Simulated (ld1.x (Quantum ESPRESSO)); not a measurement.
# Pseudopotential generation for Al: PAW, PBE

Do these settings give a usable potential? It is generated, then checked for transferability, scattering, ghosts and hardness.

Program: ld1.x (Quantum ESPRESSO) 7.5. Reference atom: PBE, scalar-relativistic, spherical and spin-unpolarised. All values are calculated.

## (1) The design

The settings as typed:

* element: aluminium (Al, Z = 13)
* type: PAW
* frozen core: [He]
* valence charge: 11
* reference configuration: 2s2 2p6 3s2 3p1
* partial waves: 2s (bound): rcut 1.15, rcutus 1.25 bohr; 3s (bound): rcut 1.15, rcutus 1.25 bohr; 2p (bound): rcut 0.90, rcutus 1.05 bohr; 3p (bound): rcut 0.90, rcutus 1.05 bohr
* local potential: all-electron potential smoothed inside 1.10 bohr (lloc = -1)
* core correction: Bessel-smoothed model core inside 0.90 bohr
* augmentation charge: BESSEL, radius 0.95 bohr

The outer shells as boxes (Hund's rule for the drawing; the calculation is spin-unpolarised):

```
[He] core
2s [↑↓]
2p [↑↓][↑↓][↑↓]
3s [↑↓]
3p [↑ ][  ][  ]
```

The nodes and maxima of the atom's own shells, from an earlier all-electron run, set the scale for the radii.

All-electron outer shells of the reference configuration (PBE, scalar-relativistic, ld1.x):

| shell | level (eV) | outermost node (bohr) | outermost maximum (bohr) |
| --- | --- | --- | --- |
| 1s | -1511.14 | – | 0.08 |
| 2s | -108.17 | 0.16 | 0.50 |
| 2p | -69.64 | – | 0.43 |
| 3s | -7.75 | 0.80 | 2.09 |
| 3p | -2.71 | 0.82 | 2.64 |

## (2) Generation

Al.in

```
 &input
   title='Al', zed=13., rel=1, dft='PBE', iswitch=3,
   config='[Ne] 3s2 3p1',
   nld=2, rlderiv=1.35, eminld=-10.0, emaxld=5.0, deld=0.04
 /
 &inputp
   pseudotype=3, lpaw=.true., tm=.true., lloc=-1, rcloc=1.10,
   nlcc=.true., new_core_ps=.true., rcore=0.90,
   which_augfun='BESSEL', rmatch_augfun=0.95,
   file_pseudopw='Al.UPF', file_wfcaegen='ae.wfc', file_wfcncgen='nc.wfc', file_beta='beta', file_chi='chi', file_wfcusgen='us.wfc'
 /
4
2S  1  0   2.00   0.00  1.15  1.25  0.0
3S  2  0   2.00   0.00  1.15  1.25  0.0
2P  2  1   6.00   0.00  0.90  1.05  0.0
3P  3  1   1.00   0.00  0.90  1.05  0.0
 &test
   configts(1)='2s2 2p6 3s2 3p1'
 /
```

On the command line:

```console
ld1.x < Al.in > Al.out
```

Output in Al.out (without the banner and most projector matrices):

```text
     Program LD1 v.7.5
     --------------------------- All-electron run ----------------------------

     Al
     scalar relativistic calculation

     atomic number is 13.00
     dft =PBE   lsd =0 sic =0 latt =0  beta=0.20 tr2=1.0E-14
     Exchange-correlation= PBE
                           (   1   4   3   4   0   0   0)
     mesh =1135 r(mesh) = 100.48924 a.u. xmin = -7.00 dx = 0.01250
     1 Ry =  13.60569312 eV, c = 137.03599908

     n l     nl                  e(Ry)          e(Ha)          e(eV)
     1 0     1S 1( 2.00)      -111.0670       -55.5335     -1511.1441
     2 0     2S 1( 2.00)        -7.9500        -3.9750      -108.1651
     2 1     2P 1( 6.00)        -5.1187        -2.5593       -69.6432
     3 0     3S 1( 2.00)        -0.5698        -0.2849        -7.7529
     3 1     3P 1( 1.00)        -0.1993        -0.0997        -2.7121

     final scf error:  7.9E-15 reached in  23 iterations

     Etot =    -485.370441 Ry,    -242.685221 Ha,   -6603.801277 eV

     Ekin =     486.252059 Ry,     243.126029 Ha,    6615.796290 eV
     Encl =   -1160.737048 Ry,    -580.368524 Ha,  -15792.632076 eV
     Eh   =     225.977757 Ry,     112.988878 Ha,    3074.584008 eV
     Exc  =     -36.863208 Ry,     -18.431604 Ha,    -501.549499 eV

     normalization and overlap integrals

     s(1S/1S) =  1.000000  <r> =   0.1202  <r2> =    0.0195  r(max) =   0.0779
     s(2S/2S) =  1.000000  <r> =   0.6261  <r2> =    0.4701  r(max) =   0.4954
     s(2P/2P) =  1.000000  <r> =   0.6034  <r2> =    0.4632  r(max) =   0.4264
     s(3S/3S) =  1.000000  <r> =   2.5429  <r2> =    7.5539  r(max) =   2.0856
     s(3P/3P) =  1.000000  <r> =   3.4481  <r2> =   14.3562  r(max) =   2.6447

     ------------------------ End of All-electron run ------------------------

     --------------------- Generating PAW atomic setup --------------------

      Generating local potential from pseudized AE potential:
      Matching radius rcloc =   1.1000

      Local pseudo, rcloc= 1.089 Estimated cut-off energy=    20.23 Ry

      Computing core charge for nlcc:

       r > 0.90 : true rho core
      Core charge pseudized with two Bessel functions
      Integrated core pseudo-charge :   0.00
      Wfc-us  2S rcutus= 1.265  Estimated cut-off energy=    34.14 Ry
      Wfc-us  3S rcutus= 1.265  Estimated cut-off energy=    72.13 Ry
      Wfc-us  2P rcutus= 1.062  Estimated cut-off energy=    73.04 Ry
      Wfc-us  3P rcutus= 1.062  Estimated cut-off energy=   139.70 Ry

     Required augmentation: BESSEL   radius:    0.950000
     Suggested rho cutoff for augmentation:  59.02 Ry

     Estimated PAW energy = -178.406532 Ryd

     The PAW screened D coefficients
    -3.46150     1.09530     0.00000     0.00000
     1.09530     0.03961     0.00000     0.00000
     0.00000     0.00000    -5.60855    -1.02168
     0.00000     0.00000    -1.02168    -0.67959

     The PAW descreened D coefficients (US)
    -0.36229    -1.23963     0.00000     0.00000
    -1.23963    -2.09658     0.00000     0.00000
     0.00000     0.00000    -1.32754    -1.16010
     0.00000     0.00000    -1.16010    -0.96610

     ------------------- End of pseudopotential generation -------------------

     [... the all-electron block is printed once more ...]


     Computing logarithmic derivative in   1.35503
     Computing logarithmic derivative in   1.35503
     Computing the partial wave expansion
     R is outside the sphere for l=    0 j= 0.00
     R is outside the sphere for l=    0 j= 0.00
     R is outside the sphere for l=    1 j= 0.00
     R is outside the sphere for l=    1 j= 0.00

     ---------------------- Testing the pseudopotential ----------------------

     Al
     scalar relativistic calculation

     atomic number is 13.00   valence charge is 11.00
     dft = SLA  PW   PBX  PBC   lsd =0 sic =0 latt =0  beta=0.20 tr2=1.0E-14
     mesh =1135 r(mesh) = 100.48924 xmin = -7.00 dx = 0.01250

     n l     nl             e AE (Ry)        e PS (Ry)    De AE-PS (Ry)
     1 0     2S   1( 2.00)       -7.94999       -7.94984       -0.00015
     2 1     2P   1( 6.00)       -5.11868       -5.11853       -0.00015
     2 0     3S   1( 2.00)       -0.56982       -0.56982       -0.00001
     3 1     3P   1( 1.00)       -0.19934       -0.19933       -0.00001

     eps = 3.4E-15  iter =  6

     Etot =    -485.370441 Ry,    -242.685221 Ha,   -6603.801277 eV
     Etotps =  -178.406421 Ry,     -89.203211 Ha,   -2427.343017 eV

     Ekin =     167.671948 Ry,      83.835974 Ha,    2281.293075 eV
     Encl =    -429.612731 Ry,    -214.806366 Ha,   -5845.178984 eV
     Ehrt =     120.397772 Ry,      60.198886 Ha,    1638.095141 eV
     Ecxc =     -36.863410 Ry,     -18.431705 Ha,    -501.552250 eV
     (Ecc =      -0.000024 Ry,      -0.000012 Ha,      -0.000330 eV)

     ---------------------- End of pseudopotential test ----------------------
```

Run time: 0.7 s. Hardware: 1 thread of Neoverse-V1, shared host. This counts the later configuration tests of the new file too.

Partial waves on a coarse radial grid (AE all-electron, PS pseudo):

```tsv
r (bohr)	2p AE	2p PS	3s AE	3s PS
0.062	0.1794	0.0225	-0.1529	0.1917
0.125	0.5005	0.0891	-0.0752	0.3723
0.188	0.7948	0.1925	0.0559	0.5257
0.250	1.0099	0.3195	0.1697	0.6401
0.312	1.1473	0.4589	0.2478	0.7118
0.375	1.2177	0.5991	0.2882	0.7382
0.438	1.2337	0.7248	0.2944	0.7196
0.500	1.2110	0.8238	0.2743	0.6622
0.562	1.1626	0.8914	0.2350	0.5738
0.625	1.0964	0.9249	0.1816	0.4618
0.688	1.0206	0.9242	0.1196	0.3377
0.750	0.9416	0.8947	0.0539	0.2130
0.812	0.8619	0.8436	-0.0136	0.0936
0.875	0.7826	0.7778	-0.0818	-0.0171
0.938	0.7068	0.7063	-0.1481	-0.1140
1.000	0.6365	0.6366	-0.2104	-0.1953
1.062	0.5711	0.5711	-0.2690	-0.2641
1.125	0.5099	0.5099	-0.3244	-0.3235
1.188	0.4540	0.4540	-0.3753	-0.3753
1.250	0.4040	0.4040	-0.4208	-0.4208
1.312	0.3588	0.3588	-0.4619	-0.4619
1.375	0.3174	0.3174	-0.4992	-0.4992
1.438	0.2804	0.2804	-0.5323	-0.5323
1.500	0.2479	0.2479	-0.5610	-0.5610
1.562	0.2190	0.2190	-0.5859	-0.5859
1.625	0.1929	0.1929	-0.6078	-0.6078
```

## (3) Transferability test

Al.test.in

```
 &input
   title='Al', zed=13., rel=1, dft='PBE', iswitch=2,
   config='[Ne] 3s2 3p1'
 /
 &test
   file_pseudo='Al.UPF', nconf=8,
   configts(1)='2s2 2p6 3s2 3p1',
   configts(2)='2s2 2p6 3s2 3p0',
   configts(3)='2s2 2p6 3s1 3p0',
   configts(4)='2s2 2p6 3s0 3p0',
   configts(5)='2s2 2p6 3s1 3p2',
   configts(6)='2s2 2p6 3s0 3p3',
   configts(7)='2s2 2p6 3s2 3p1.3',
   configts(8)='2s2 2p6 3s1 3p1'
 /
```

On the command line:

```console
ld1.x < Al.test.in > Al.test.out
```

Al.test.out, the pseudopotential blocks:

```text
     ---------------------- Testing the pseudopotential ----------------------

     Al
     scalar relativistic calculation

     atomic number is 13.00   valence charge is 11.00
     dft =SLA  PW   PBX  PBC   lsd =0 sic =0 latt =0  beta=0.20 tr2=1.0E-14
     mesh =1135 r(mesh) = 100.48924 xmin = -7.00 dx = 0.01250

     n l     nl             e AE (Ry)        e PS (Ry)    De AE-PS (Ry)
     1 0     2S   1( 2.00)       -7.94999       -7.94984       -0.00015
     2 1     2P   1( 6.00)       -5.11868       -5.11853       -0.00015
     2 0     3S   1( 2.00)       -0.56982       -0.56982       -0.00001
     3 1     3P   1( 1.00)       -0.19934       -0.19933       -0.00001

     eps = 3.5E-15  iter =  6

     Etot =    -485.370441 Ry,    -242.685221 Ha,   -6603.801276 eV
     Etotps =  -178.406421 Ry,     -89.203211 Ha,   -2427.343017 eV

     Ekin =     167.671948 Ry,      83.835974 Ha,    2281.293075 eV
     Encl =    -429.612731 Ry,    -214.806366 Ha,   -5845.178984 eV
     Ehrt =     120.397772 Ry,      60.198886 Ha,    1638.095141 eV
     Ecxc =     -36.863410 Ry,     -18.431705 Ha,    -501.552250 eV
     (Ecc =      -0.000024 Ry,      -0.000012 Ha,      -0.000330 eV)

     ---------------------- End of pseudopotential test ----------------------
```

7 tests gave no usable energy difference (2s2 2p6 3s2 3p0; 2s2 2p6 3s1 3p0; 2s2 2p6 3s0 3p0; 2s2 2p6 3s1 3p2; others); the test run stopped with "negative rho".

## (4) Scattering by logarithmic derivatives

Taken from the files of the generation run. The phase is arctan(r·u′/u) with u = r·R, unwrapped, with energies in Ry. A pole is an energy at which the radial function vanishes at the test radius. The pseudo phase is shifted by a multiple of π to meet the all-electron one at the reference energy. Levels narrower than the energy grid can be missing from the poles. Left out: s, where the overlap operator is not positive , so their phases aren't trusted. The last column is the largest difference on the grid between −1 and +1 Ry.

| channel | radius (bohr) | reference (Ry) | poles AE | poles PS | window around the reference with phases within 0.05 rad (Ry) | largest difference near zero (rad) |
| --- | --- | --- | --- | --- | --- | --- |
| p | 1.35 | -0.20 | -4.63 | -4.63 | the whole range | 0.000 |

Phases (rad) along the scan:

```tsv
E (Ry)	p AE	p PS
-10.00	1.301	1.301
-9.52	1.290	1.290
-9.04	1.277	1.277
-8.56	1.260	1.260
-8.08	1.240	1.240
-7.60	1.213	1.213
-7.12	1.173	1.173
-6.64	1.108	1.107
-6.16	0.968	0.968
-5.68	0.471	0.471
-5.20	-1.068	-1.067
-4.72	-1.534	-1.533
-4.24	-1.671	-1.671
-3.76	-1.741	-1.741
-3.28	-1.788	-1.788
-2.80	-1.825	-1.825
-2.32	-1.859	-1.859
-1.84	-1.891	-1.891
-1.36	-1.925	-1.925
-0.88	-1.962	-1.962
-0.40	-2.004	-2.004
0.08	-2.053	-2.053
0.56	-2.112	-2.112
1.04	-2.187	-2.187
1.52	-2.284	-2.284
2.00	-2.413	-2.413
2.48	-2.587	-2.587
2.96	-2.820	-2.821
3.44	-3.111	-3.112
3.92	-3.425	-3.428
4.40	-3.709	-3.712
4.88	-3.934	-3.936
```

## (5) Plane-wave convergence, by spherical Bessel functions

This step uses the generator's waves and projectors in a separate script. Basis: spherical Bessel functions vanishing at 20 bohr, q² up to the cutoff; potential fixed at the reference.

No cutoffs are read. The overlap operator is not positive in s (lowest eigenvalue -0.249), so the test is not defined there. The ghost test is not conclusive.

## (6) Outcome

| quantity | value |
| --- | --- |
| cutoffs | not determined |
| bound ghosts | not determined |
| configuration tests | no usable energy difference |
| largest phase difference near zero energy, channels read | 0.000 rad |
| lowest eigenvalue of the overlap (Bessel basis) | -0.249 (s) |

In words: The overlap operator is not positive definite in s, so a plane-wave run would break down once the basis is large enough. The test run broke off, so later configurations gave nothing; no test gave an energy difference. No cutoffs are read. Ghosts could not be judged. Near zero energy the phases of the channels with partial waves that could be evaluated agree within 0.001 rad. These are tests on the free atom; a crystal test is still owed.
